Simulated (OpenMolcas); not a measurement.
# A workflow on SiHF3 (SMILES F[SiH](F)F)

We compute the energy (HF/ANO-R0), then a single-point energy (CASSCF(2,2)/ANO-R1), then the energy along one coordinate (CASPT2(2,2)/ANO-R1), then an energy scan (SC-NEVPT2(2,2)/ANO-R1), then the energy along one coordinate (MC-PDFT[tPBE](2,2)/ANO-R1) of SiHF3. 

Program for the calculation: OpenMolcas 26.06.

### Step 1. The structure to begin with

SiHF3 has 5 atoms, charge 0, and is taken as a singlet. As SMILES, `F[SiH](F)F`. The shape is that of a PBE0-D4/def2-TZVP optimisation.

Bond lengths: F1–Si2 1.573 Å, Si2–F3 1.573 Å, Si2–F4 1.573 Å, Si2–H5 1.461 Å. Angles: F1–Si2–F3 108.3°, F1–Si2–F4 108.3°, F3–Si2–F4 108.3°, F1–Si2–H5 110.7°, F3–Si2–H5 110.7°, F4–Si2–H5 110.7°.

### Step 2. A single-point energy at HF/ANO-R0 (sfX2C) (run 1)

File coord.xyz:

```xyz
5

F     -0.447100    -0.082200     1.491300
Si     0.040700     0.001700    -0.001800
F     -0.597100     1.281400    -0.657200
F     -0.495900    -1.263300    -0.767200
H      1.499400     0.062400    -0.065100
```

File step1.inp:

```
&GATEWAY
 COORD
 coord.xyz
 BASIS
 ANO-R0
 GROUP
 NoSym

&SEWARD

&SCF
 PRORBITALS
 0

&LOCALISATION
 OCCUPIED
 FREEZE
 PIPEK-MEZEY

&LOCALISATION
 FILEORB
 $Project.LocOrb
 VIRTUAL
 PIPEK-MEZEY
```

Command:

```bash
$ export MOLCAS_MEM=1860
$ pymolcas step1.inp > step1.log
```

Log (excerpt; [...] marks lines left out):

```text
--- Start Module: gateway ---
[...]
--- Stop Module: gateway /rc=_RC_ALL_IS_WELL_ ---
[...]
      Basis functions           25
[...]
       Convergence after   9 Iterations
[...]
::    Total SCF energy                               -588.2606725609
[...]
      Total spin, S                                     0.0000000000
[...]
      Total electronic charge=   42.000000
      Total            charge=   -0.000000
[...]
      Dipole Moment (debye):
      Origin of the operator (angstrom)=   -0.3095   -0.0129    0.0134
                   X= -5.5638E-01               Y= -2.3124E-02               Z=  2.3858E-02           Total=  5.5737E-01
      Quadrupole Moment (debye*angstrom):
[...]
--- Start Module: localisation ---
[...]
--- Stop Module: localisation /rc=_RC_ALL_IS_WELL_ ---
--- Start Module: localisation ---
[...]
--- Stop Module: localisation /rc=_RC_ALL_IS_WELL_ ---
[...]
```

It took 3.9 s on 1 thread of Intel Xeon Platinum 8259CL at 2.50GHz (Skylake/Cascade Lake), shared host; peak memory 0.38 GiB.

### Step 3. The energy at CASSCF(2,2)/ANO-R1 (sfX2C) (run 2)

coord.xyz is that of step 2.

File step2.inp:

```
* F3HSi CASSCF
>>> EXPORT MOLCAS_PRINT=2

&GATEWAY
  Coord
  coord.xyz
  Basis
  ANO-R0
  Group
  NoSym

&SEWARD

&RASSCF
  FileOrb
  $CurrDir/step1.LocOrb
  Spin
  1
  Nactel
  2 0 0
  Inactive
  20
  Ras2
  2
  OrbListing
  Nothing
>>> COPY $Project.RunFile RUNFIL1
>>> COPY $Project.RasOrb INPORB

&GATEWAY
  Coord
  coord.xyz
  Basis
  ANO-R1
  Group
  NoSym

&SEWARD
>>> COPY $Project.RunFile RUNFIL2

&EXPBAS

&RASSCF
  FileOrb
  $Project.ExpOrb
  Spin
  1
  Nactel
  2 0 0
  Inactive
  20
  Ras2
  2
  OrbListing
  Nothing
```

Command:

```bash
$ export MOLCAS_MEM=1860
$ pymolcas step2.inp > step2.log
```

Log (excerpt; [...] marks lines left out):

```text
--- Start Module: gateway ---
[...]
      Basis functions           25
[...]
      Number of active orbitals                  2
[...]
      Spin quantum number                      0.0
[...]
      Active orbitals                            2
[...]
      Number of CSFs                             3
[...]
      Number of root(s) required                 1
[...]
      Convergence after 11 iterations
[...]
      printout of CI-coefficients larger than  0.05 for root  1
      energy=    -588.266250
      conf/sym  11     Coeff  Weight
             1  20   0.99695 0.99392
             3  02  -0.07800 0.00608
      Natural orbitals and occupation numbers for root  1
      sym 1:   1.987833   0.012167
      ************************************************************************************************************************
      *                                                    Final results                                                     *
[...]
::    RASSCF root number  1 Total energy:   -588.26624976
[...]
      Basis functions           65
[...]
      Convergence after 14 iterations
[...]
::    RASSCF root number  1 Total energy:   -589.02054647
[...]
      Total electronic charge=   42.000000
      Total            charge=   -0.000000
[...]
```

Run time: 16 s. Hardware: 1 thread of Intel Xeon Platinum 8259CL at 2.50GHz (Skylake/Cascade Lake), shared host; peak memory 0.42 GiB.

### Step 4. An energy scan at CASPT2(2,2)/ANO-R1 (sfX2C, ipea shift 0.25 Eh, pt2 variant SS) (run 3)

File step3.input:

```
>>> COPY $CurrDir/step2.RasOrb $Project.RasOrb
>>> ForEach K in (1, 2, 3, 4, 5, 6, 7, 8, 9)

&GATEWAY
  Coord=$CurrDir/point$K.xyz
  Basis=ANO-R1
  Group=NoSym

&SEWARD

&RASSCF
  FileOrb=$Project.RasOrb
  Spin=1
  Nactel=2 0 0
  Inactive=20
  Ras2=2
  OrbListing=Nothing

&CASPT2
  Imaginary=0.2
  Frozen=8
>>> EndDo
```

Command:

```bash
$ export MOLCAS_MEM=1860
$ pymolcas step3.input > step3.log
```

Log:

```text
--- Start Module: gateway ---

                                              &GATEWAY

                       available to each process: 1.9 GB of memory, 1 thread

++    Symmetry information:
      ---------------------

                    Character Table for C1

                             E
                    a        1  x, y, xy, Rz, z, xz, Ry, yz, Rx, I
--

++    Basis set information:
      ----------------------

      Basis set label: F.ANO-R...3S2P1D.

      Electronic valence basis set:
      ------------------
      Associated Effective Charge   9.000000 au
      Associated Actual Charge      9.000000 au
      Nuclear Model: Finite nucleus - Gaussian distribution
        Gaussian exponent, Xi/bohr**(-2):  5.35469E+08

      Shell  nPrim  nBasis  Cartesian Spherical Contaminant
         s      13       3        X
         p       8       2        X
         d       4       1                 X

      Basis set label: SI.ANO-R...4S3P1D.

      Electronic valence basis set:
      ------------------
      Associated Effective Charge  14.000000 au
      Associated Actual Charge     14.000000 au
      Nuclear Model: Finite nucleus - Gaussian distribution
        Gaussian exponent, Xi/bohr**(-2):  4.34677E+08

      Shell  nPrim  nBasis  Cartesian Spherical Contaminant
         s      16       4        X
         p      11       3        X
         d       7       1                 X

      Basis set label: F.ANO-R...3S2P1D.

      Electronic valence basis set:
      ------------------
      Associated Effective Charge   9.000000 au
      Associated Actual Charge      9.000000 au
      Nuclear Model: Finite nucleus - Gaussian distribution
        Gaussian exponent, Xi/bohr**(-2):  5.35469E+08

      Shell  nPrim  nBasis  Cartesian Spherical Contaminant
         s      13       3        X
         p       8       2        X
         d       4       1                 X

      Basis set label: H.ANO-R...2S1P.

      Electronic valence basis set:
      ------------------
      Associated Effective Charge   1.000000 au
      Associated Actual Charge      1.000000 au
      Nuclear Model: Finite nucleus - Gaussian distribution
        Gaussian exponent, Xi/bohr**(-2):  2.12482E+09

      Shell  nPrim  nBasis  Cartesian Spherical Contaminant
         s       7       2        X
         p       4       1        X
--

++    Molecular structure info:
      -------------------------

                    ************************************************
                    **** Cartesian Coordinates / bohr, angstrom ****
                    ************************************************

     Center  Label                x              y              z                     x              y              z
        1      F1              -0.568864      -0.143850       2.806170             -0.301030      -0.076122       1.484961
        2      SI2              0.352944       0.014698      -0.015380              0.186770       0.007778      -0.008139
        3      F3              -0.852323       2.432981      -1.253907             -0.451030       1.287478      -0.663539
        4      F4              -0.661083      -2.375805      -1.461777             -0.349830      -1.257222      -0.773539
        5      H5               2.833455       0.117919      -0.123021              1.499400       0.062400      -0.065100

                    ***************************************
                    *    InterNuclear Distances / bohr    *
                    ***************************************

               1 F1            2 SI2           3 F3            4 F4            5 H5
    1 F1       0.000000
    2 SI2      2.972543        0.000000
    3 F3       4.817118        2.972324        0.000000
    4 F4       4.817208        2.972343        4.817074        0.000000
    5 H5       4.497161        2.484990        4.497041        4.496968        0.000000

                    *******************************************
                    *    InterNuclear Distances / angstrom    *
                    *******************************************

               1 F1            2 SI2           3 F3            4 F4            5 H5
    1 F1       0.000000
    2 SI2      1.573002        0.000000
    3 F3       2.549109        1.572886        0.000000
    4 F4       2.549157        1.572896        2.549086        0.000000
    5 H5       2.379795        1.315000        2.379732        2.379693        0.000000

                    **************************************
                    *    Valence Bond Angles / degree    *
                    **************************************
                          Atom centers                 Phi
                      1 F1       2 SI2      3 F3       108.25
                      1 F1       2 SI2      4 F4       108.25
                      1 F1       2 SI2      5 H5       110.66
                      3 F3       2 SI2      4 F4       108.25
                      3 F3       2 SI2      5 H5       110.67
                      4 F4       2 SI2      5 H5       110.66
--

            Nuclear Potential Energy            189.25251772 au

--- Stop Module: gateway /rc=_RC_ALL_IS_WELL_ ---

--- Start Module: seward ---

                                              &SEWARD

                       available to each process: 1.9 GB of memory, 1 thread

[... 124 lines left out ...]
      Convergence after 10 iterations
[... 12 lines left out ...]
      conf/sym  11     Coeff  Weight
[... 14 lines left out ...]
      RASSCF energy for state  1                   -589.01023235
[... 42 lines left out ...]
      Dipole Moment (debye):
[... 112 lines left out ...]
      Imaginary shift                            0.20
[... 50 lines left out ...]
      Total energy:            -589.6646475105
[... 275 lines left out ...]
                                         RASSCF iterations: Energy and convergence statistics
[... 21 lines left out ...]
      energy=    -589.020546
[... 11 lines left out ...]
++    Final optimization conditions:
[... 17 lines left out ...]
      Von Neumann Entropy (Root   1) =  0.07156
[... 99 lines left out ...]
 ###    WARNING: User changed nr of frozen orbitals.                         ###
[... 87 lines left out ...]
      Reference energy:        -589.0205457584
[... 207 lines left out ...]
      Nuclear repulsion energy =  187.68775214
[... 89 lines left out ...]
      printout of CI-coefficients larger than  0.05 for root  1
[... 9 lines left out ...]
      *                                                    Final results                                                     *
[... 19 lines left out ...]
::    RASSCF root number  1 Total energy:   -589.01436043
[... 87 lines left out ...]
      Spin density orbitals for root   1 are written to the SPDORB.1 file
[... 97 lines left out ...]
  FINAL CASPT2 RESULT:
[... 25 lines left out ...]
::    CASPT2 Root  1     Total energy:   -589.66733952
[... 270 lines left out ...]
      Note: transformation to natural orbitals
[... 8 lines left out ...]
      Natural orbitals and occupation numbers for root  1
[... 20 lines left out ...]
      Final state energy(ies):
[... 89 lines left out ...]
      Natural orbitals for root   1 are written to the RASORB.1 file
[... 72 lines left out ...]
 Compute H0 matrices for state    1
[... 33 lines left out ...]
      Reference weight:           0.87306
[... 280 lines left out ...]
      Convergence after  8 iterations
[... 12 lines left out ...]
      conf/sym  11     Coeff  Weight
[... 14 lines left out ...]
      RASSCF energy for state  1                   -588.95329453
[... 42 lines left out ...]
      Dipole Moment (debye):
[... 109 lines left out ...]
      Imaginary shift                            0.20
[... 48 lines left out ...]
      Total energy:            -589.6046612766
[... 272 lines left out ...]
                                         RASSCF iterations: Energy and convergence statistics
[... 21 lines left out ...]
      energy=    -588.913871
[... 11 lines left out ...]
++    Final optimization conditions:
[... 17 lines left out ...]
      Von Neumann Entropy (Root   1) =  0.47526
[... 96 lines left out ...]
 ###    WARNING: User changed nr of frozen orbitals.                         ###
[... 86 lines left out ...]
      Reference energy:        -588.9138712540
[... 207 lines left out ...]
      Nuclear repulsion energy =  183.93251918
[... 91 lines left out ...]
      printout of CI-coefficients larger than  0.05 for root  1
[... 9 lines left out ...]
      *                                                    Final results                                                     *
[... 19 lines left out ...]
::    RASSCF root number  1 Total energy:   -588.88541445
[... 85 lines left out ...]
      Spin density orbitals for root   1 are written to the SPDORB.1 file
[... 95 lines left out ...]
  FINAL CASPT2 RESULT:
[... 25 lines left out ...]
::    CASPT2 Root  1     Total energy:   -589.53320338
[... 270 lines left out ...]
      Note: transformation to natural orbitals
[... 8 lines left out ...]
      Natural orbitals and occupation numbers for root  1
[... 20 lines left out ...]
      Final state energy(ies):
[... 87 lines left out ...]
      Natural orbitals for root   1 are written to the RASORB.1 file
[... 72 lines left out ...]
 Compute H0 matrices for state    1
[... 31 lines left out ...]
      Reference weight:           0.87434
[... 281 lines left out ...]
      Convergence after  6 iterations
[... 12 lines left out ...]
      conf/sym  11     Coeff  Weight
[... 14 lines left out ...]
      RASSCF energy for state  1                   -588.86737572
[... 42 lines left out ...]
      Dipole Moment (debye):
[... 11 lines left out ...]
      LoProp population analysis for root number:  1
      -----------------------------------------------

++    LoProp analysis:
      ----------------

++    Static properties:
      ------------------

      LoProp Charges per center

                   F1       SI2      F3       F4       H5
      Nuclear      9.0000  14.0000   9.0000   9.0000   1.0000
      Electronic  -9.4525 -12.6377  -9.4525  -9.4525  -1.0049

      Total       -0.4525   1.3623  -0.4525  -0.4525  -0.0049
--

      Natural Bond Order analysis for root number:  1

++    Natural Bond Order analysis
      ---------------------------
      Based on LoProp computed density
      -------------------------------------------------------------------------------------
      Atom A       Atom B       Bond Order
      -------------------------------------------------------------------------------------
      NBO located      1.000 non-bonded electrons on atom F1
      NBO located      1.018 non-bonded electrons on atom F1
      NBO located      1.003 non-bonded electrons on atom F1
      NBO located      0.993 non-bonded electrons on atom SI2
      NBO located      1.000 non-bonded electrons on atom SI2
      NBO located      0.999 non-bonded electrons on atom SI2
      NBO located      0.997 non-bonded electrons on atom SI2
      NBO located      0.997 non-bonded electrons on atom SI2
      NBO located      1.000 non-bonded electrons on atom F3
      NBO located      1.000 non-bonded electrons on atom F4
      NBO located      1.017 non-bonded electrons on atom F4
      The remaining   11.078 electrons are to be considered as diffuse
--

--

      Average orbitals are written to the RASORB file
      Natural orbitals for root   1 are written to the RASORB.1 file
      Spin density orbitals for root   1 are written to the SPDORB.1 file

--- Stop Module: rasscf /rc=_RC_ALL_IS_WELL_ ---
--- Module rasscf spent 1 second ---

--- Start Module: caspt2 ---

                                              &CASPT2

                       available to each process: 1.9 GB of memory, 1 thread

 ###############################################################################
 ###    WARNING: User changed nr of frozen orbitals.                         ###
 ###############################################################################

++    Wave function specifications:
      -----------------------------

      Number of closed shell electrons          24
      Number of electrons in active shells       2
      Max number of holes in RAS1 space          0
      Max number of electrons in RAS3 space      0
      Number of inactive orbitals               12
      Number of active orbitals                  2
      Number of secondary orbitals              43
      Spin quantum number                      0.0
      State symmetry                             1
      Number of CSFs                             3
      Number of CASSCF root(s) available         1
      CASPT2 state passed to geometry opt.       1
      A file JOBMIX will be created
      This is a CASSCF or RASSCF reference function
--

++    Orbital specifications:
      -----------------------

      Symmetry species                           1
                                                 a
      Frozen orbitals                            8
      Inactive orbitals                         12
      Active orbitals                            2
      Secondary orbitals                        43
      Deleted orbitals                           0
      Number of basis functions                 65
--

++    CASPT2 specifications:
      ----------------------

      Type of calculation                        SS-CASPT2
      Fock operator                              state-specific
      IPEA shift                                 0.25
      Real shift                                 0.00
      Imaginary shift                            0.20
      The input orbitals will be transformed to quasi-canonical
--

--------------------------------------------------------------------------------
 Estimated memory requirements:
  POLY3 :                   250070
  RHS:                      330286
  SIGMA :                   397576
  PRPCTL:                        0
 Available workspace:    232488312

++ CASPT2 computation for group   1

********************************************************************************
 Multi-State initialization phase begins for group   1
--------------------------------------------------------------------------------
********************************************************************************
 Compute H0 matrices for state    1
--------------------------------------------------------------------------------
--------------------------------------------------------------------------------
 H0 matrices have been computed.

********************************************************************************
  CASPT2 EQUATION SOLUTION
--------------------------------------------------------------------------------

  Total nr of CASPT2 parameters:
   Before reduction:      198755
   After  reduction:      193344

 Variance of |WF0>:       3.4421540638

 The contributions to the second order correlation energy in atomic units.
-----------------------------------------------------------------------------------------------------------------------------
  IT.      VJTU        VJTI        ATVX        AIVX        VJAI        BVAT        BJAT        BJAI        TOTAL       RNORM
-----------------------------------------------------------------------------------------------------------------------------
   1     0.000000   -0.000008   -0.000000   -0.001329   -0.015979   -0.000043   -0.017110   -0.608968   -0.643437    0.000434
   2     0.000000   -0.000008   -0.000000   -0.001337   -0.015983   -0.000043   -0.017112   -0.608973   -0.643456    0.000048
   3     0.000000   -0.000008   -0.000000   -0.001337   -0.015982   -0.000043   -0.017111   -0.608972   -0.643453    0.000003
-----------------------------------------------------------------------------------------------------------------------------

  FINAL CASPT2 RESULT:

      Reference energy:        -588.8673757165
      E2 (Non-variational):      -0.6434531557
      Shift correction:          -0.0015599499
      E2 (Variational):          -0.6450131056
      Total energy:            -589.5123888222
      Residual norm:              0.0000002842
      Reference weight:           0.87475

      Contributions to the CASPT2 correlation energy
      Active & Virtual Only:         -0.0000431354
      One Inactive Excited:          -0.0184480315
      Two Inactive Excited:          -0.6249619888

++ Denominators, etc.
--------------------------------------------------------------------------------------------------------------
 Report on small energy denominators, large coefficients, and large energy contributions.
CASE  SYMM ACTIVE-MIX  NON-ACTIVE INDICES          DENOMINATOR     RHS VALUE       COEFFICIENT     CONTRIBUTION
--

   (Skipping property calculation,
    use PROP keyword to activate)
--

  Total CASPT2 energies:
::    CASPT2 Root  1     Total energy:   -589.51238882

  A NEW JOBIPH FILE NAMED 'JOBMIX' IS PREPARED.
********************************************************************************
--- Stop Module: caspt2 /rc=_RC_ALL_IS_WELL_ ---

>>> END FOREACH

.##################.
.# Happy landing! #.
.##################.

    Timing: Wall=109.46 User=92.68 System=10.94
```

Wall time 1.8 min (1 thread of Intel Xeon Platinum 8259CL at 2.50GHz (Skylake/Cascade Lake), shared host); peak memory 0.42 GiB.

The scan, from its lowest point:

```
H5–Si2 (Å)  energy (kJ/mol)
     1.315             24.9
     1.461              0.0
     1.607             17.8
     1.827             81.4
     2.119            182.4
     2.484            289.8
     2.923            370.0
     3.507            412.2
     4.384            424.6
```

(Part 1 of 3 ends here.)
